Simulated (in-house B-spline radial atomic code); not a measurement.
# Fl⁷⁸⁺: ionisation energy by several methods

How far do functionals differ on the ionisation energy of Fl⁷⁸⁺? Each run solves Fl⁷⁸⁺ and then the next ion ([Ar] 3d10 4s2 4p5).

Method: scalar-relativistic (X2C), several functionals, spin-polarised, exact exchange averaged over the configuration; spherical all-electron atom at the radial basis limit. Code: in-house B-spline radial atomic code version 1.

## Step 1: Starting point

* element: flerovium (Z = 114)
* charge: +78
* electrons: 36
* configuration: [Ar] 3d10 4s2 4p6
* nucleus: Fermi, rms radius 6.104 fm

Outer shells as boxes (Hund's rule):

[Ar] 3d10 4s2 4p6
```
[Ar] core
3d [↑↓][↑↓][↑↓][↑↓][↑↓]
4s [↑↓]
4p [↑↓][↑↓][↑↓]
```

Where spins are not typed, each open shell is filled with up spins first.

The configuration is taken from the isoelectronic series, and need not be the lowest at this charge.

## Step 2: M06-2X, a global hybrid

Settings, as recorded:

```ini
Z = 114
electrons = 36.0
configuration = [Ar] 3d10 4s2 4p6
hamiltonian = x2c
method = m062x
spin_polarised = True
nucleus = fermi
rms_radius = 6.103572572549927
mass_number = 290
atomic_mass = 290.191875
speed_of_light = 137.035999084
exact_exchange = averaged over the configuration
```

Run with:

```sh
> python run_scf.py task.json out
```

One command runs all members of the session, one after another, from task.json.

The program writes no log. Results of the run, from its result record (rounded, main fields):

```text
status: converged
warnings: ["restarted with heavier damping", "states collapsed into the nucleus by a negative tau potential were left out of the aufbau"]
scf [iteration, energy, orbital gradient]:
  - [1, -43449.8309712, 0.478]
  - [2, -43449.8502729, 0.00444]
  - [3, -43449.8502895, 0.00442]
  - [4, -43449.850304, 0.00427]
  - [5, -43449.8503171, 0.00409]
  - [6, -43449.8503292, 0.00392]
  - [7, -43449.8503409, 0.00378]
  - [8, -43449.8503525, 0.00368]
  - [9, -43449.8503643, 0.00362]
  - [10, -43449.8503764, 0.00358]
  - [11, -43449.8503892, 0.00357]
  - [12, -43449.8504025, 0.00356]
  - [13, -43449.8504165, 0.00355]
  - [14, -43449.8504308, 0.00352]
  - [15, -43449.8504452, 0.00344]
  - [16, -43449.8504593, 0.00332]
  - [17, -43449.8505071, 0.00324]
  - [18, -43449.8505494, 0.00214]
  - [19, -43449.850578, 0.00137]
  - [20, -43449.8502351, 0.00771]
  - [21, -43449.8504506, 0.00515]
  - [22, -43449.850023, 0.00849]
  - [23, -43449.8490894, 0.0101]
  - [24, -43449.8505638, 0.00181]
  - [25, -43449.8505713, 0.00134]
  - [26, -43449.850583, 0.000963]
  - [27, -43449.8505874, 0.000617]
  - [28, -43449.8505892, 0.000542]
  - [29, -43449.8505888, 0.000871]
  - [30, -43449.8505889, 0.000485]
  - [31, -43449.8505866, 0.00093]
  - [32, -43449.8505897, 9.92e-05]
  - [33, -43449.8505896, 0.000218]
  - [34, -43449.8505897, 6.21e-05]
  - [35, -43449.8505897, 1.29e-05]
  - [36, -43449.8505897, 3.83e-07]
energy [hartree]: {"total": -43449.8505897, "kinetic": 65833.2627335, "nuclear": -115120.158109, "coulomb": 6356.18594532, "exact_exchange": -273.132604769, "xc": -246.00855481}
orbitals [hartree, bohr; up spins, the down spins are equal]:
  - ["name", "occ", "eps", "<r>", "<r^2>", "<1/r>", "r_max"]
  - ["1s up", 1.0, -7596.5871, 0.0083999, 0.00010854, 247.74, 0.0038512]
  - ["2s up", 1.0, -1721.1046, 0.038459, 0.0018328, 62.457, 0.03276]
  - ["2p up", 3.0, -1349.7016, 0.039222, 0.0019157, 33.874, 0.029709]
  - ["3s up", 1.0, -603.34432, 0.10197, 0.012079, 21.012, 0.09568]
  - ["3p up", 3.0, -502.60437, 0.11024, 0.01423, 13.571, 0.10308]
  - ["3d up", 5.0, -437.3087, 0.10306, 0.012349, 11.573, 0.085925]
  - ["4s up", 1.0, -289.76015, 0.20577, 0.048012, 9.4304, 0.20442]
  - ["4p up", 3.0, -252.47953, 0.22339, 0.056872, 6.8014, 0.22335]
sum_r [bohr^k]: {"-1": 1122.494, "1": 3.976925, "2": 0.6856666}
radius_at_0.001 [bohr]: 0.6134
radius_enclosing_fraction [bohr]: {"0.5": 0.09261, "0.9": 0.2344, "0.99": 0.3492}
slater [hartree]:
  F0(4s up,4s up): 4.3597
  F0(4s up,4s down): 4.3597
  F0(4s up,4p up): 4.1702
  G1(4s up,4p up): 2.6616
  F0(4s up,4p down): 4.1702
  F0(4s down,4s down): 4.3597
  F0(4s down,4p up): 4.1702
  F0(4s down,4p down): 4.1702
  G1(4s down,4p down): 2.6616
  F0(4p up,4p up): 4.0154
  F2(4p up,4p up): 2.0392
  F0(4p up,4p down): 4.0154
  F2(4p up,4p down): 2.0392
  F0(4p down,4p down): 4.0154
  F2(4p down,4p down): 2.0392
ionisation_energy [hartree]: 253.388524
```

It took 3 s on 1 thread, shared host.

The run also solves the next ion with the same method; the record keeps the difference, ionisation_energy. radius_at_0.001 is where the density falls to 0.001 electrons per bohr³. Meta-GGA runs start from a PBE run whose iterations are not counted.

Radial density 4πr²n(r) and radial functions P(r) = rR(r):

```tsv
r (bohr)	4πr²n	4s down	4p down
0.000877	120.2	0.9220	0.0470
0.00125	150.3	1.0146	0.0728
0.00179	180.5	1.0816	0.1138
0.00256	204.5	1.0959	0.1781
0.00366	214.3	1.0216	0.2771
0.00524	203.5	0.8125	0.4256
0.00749	175.6	0.4298	0.6325
0.0107	152.5	-0.1281	0.8893
0.0153	167.2	-0.7614	1.1371
0.0219	218.4	-1.1926	1.2200
0.0313	235.8	-0.9941	0.8860
0.0448	183.6	0.0762	-0.0469
0.0640	177.9	1.4022	-1.2309
0.0915	213.3	1.4147	-1.5175
0.131	125.5	-0.6491	0.0736
0.187	67.50	-2.5481	2.1699
0.267	38.09	-1.9681	2.2024
0.382	4.087	-0.5204	0.7679
0.547	0.03946	-0.0375	0.0781
0.782	1.485e-05	-0.0005	0.0015
```

On the record's full grid the radial density has clear maxima near r = 0.0037, 0.026, 0.091 bohr.

## Step 3: ωB97X, a range-separated hybrid

The settings differ from step 2 so:

```diff
@@ -4,3 +4,3 @@
 hamiltonian = x2c
-method = m062x
+method = wb97x
 spin_polarised = True
```

Results of the run:

```text
status: converged
iterations: 8
energy [hartree]: {"total": -43452.3637944, "kinetic": 65860.245558, "nuclear": -115146.975089, "coulomb": 6356.08237142, "exact_exchange": -84.9060930378, "xc": -436.810541569}
orbitals [hartree, bohr; up spins, the down spins are equal]:
  - ["name", "occ", "eps", "<r>"]
  - ["1s up", 1.0, -7577.1223, 0.0084022]
  - ["2s up", 1.0, -1715.5336, 0.038445]
  - ["2p up", 3.0, -1344.9641, 0.039222]
  - ["3s up", 1.0, -601.09826, 0.10193]
  - ["3p up", 3.0, -500.65748, 0.11025]
  - ["3d up", 5.0, -435.78392, 0.10308]
  - ["4s up", 1.0, -288.81485, 0.20578]
  - ["4p up", 3.0, -251.94606, 0.22329]
sum_r [bohr^k]: {"-1": 1122.856, "1": 3.976444, "2": 0.6852688}
ionisation_energy [hartree]: 253.345674
```

Run time: 0.62 s. Hardware: 1 thread, shared host.

## Step 4: B3LYP, a global hybrid

The settings differ from step 3 so:

```diff
@@ -4,3 +4,3 @@
 hamiltonian = x2c
-method = wb97x
+method = b3lyp
 spin_polarised = True
```

Results of the run:

```text
status: converged
iterations: 7
energy [hartree]: {"total": -43447.8008134, "kinetic": 65839.3722602, "nuclear": -115125.754146, "coulomb": 6355.66339975, "exact_exchange": -101.161884492, "xc": -415.920442565}
orbitals [hartree, bohr; up spins, the down spins are equal]:
  - ["name", "occ", "eps", "<r>"]
  - ["1s up", 1.0, -7578.7771, 0.0084031]
  - ["2s up", 1.0, -1716.0463, 0.038448]
  - ["2p up", 3.0, -1345.4837, 0.039221]
  - ["3s up", 1.0, -601.26692, 0.10194]
  - ["3p up", 3.0, -500.80297, 0.11024]
  - ["3d up", 5.0, -435.84613, 0.10308]
  - ["4s up", 1.0, -288.76311, 0.20581]
  - ["4p up", 3.0, -251.85804, 0.22343]
sum_r [bohr^k]: {"-1": 1122.582, "1": 3.977311, "2": 0.6858093}
ionisation_energy [hartree]: 253.32592
```

Wall time 0.42 s (1 thread, shared host).

## Step 5: Results

| method | rung | total energy (hartree) | ΔSCF (eV) | −ε highest (eV) |
| --- | --- | --- | --- | --- |
| M06-2X | global hybrid | -43449.8506 | 6895.05 | 6870.32 (4p up) |
| B3LYP | global hybrid | -43447.8008 | 6893.35 | 6853.41 (4p up) |
| ωB97X | range-separated hybrid | -43452.3638 | 6893.89 | 6855.80 (4p up) |

What this shows: For the ionisation energy the methods span 1.70 eV, from B3LYP (6893.35 eV) to M06-2X (6895.05 eV), which is 0.025 % of the mean. No tabulated value is at hand. Relativistic terms that a run leaves out are large in so heavy an atom.

What each method cost (CPU seconds, one thread, shared host; runs marked * also made radial tables):

| method | CPU time |
| --- | --- |
| B3LYP | 0.42 s |
| ωB97X | 0.62 s |
| M06-2X* | 3 s |
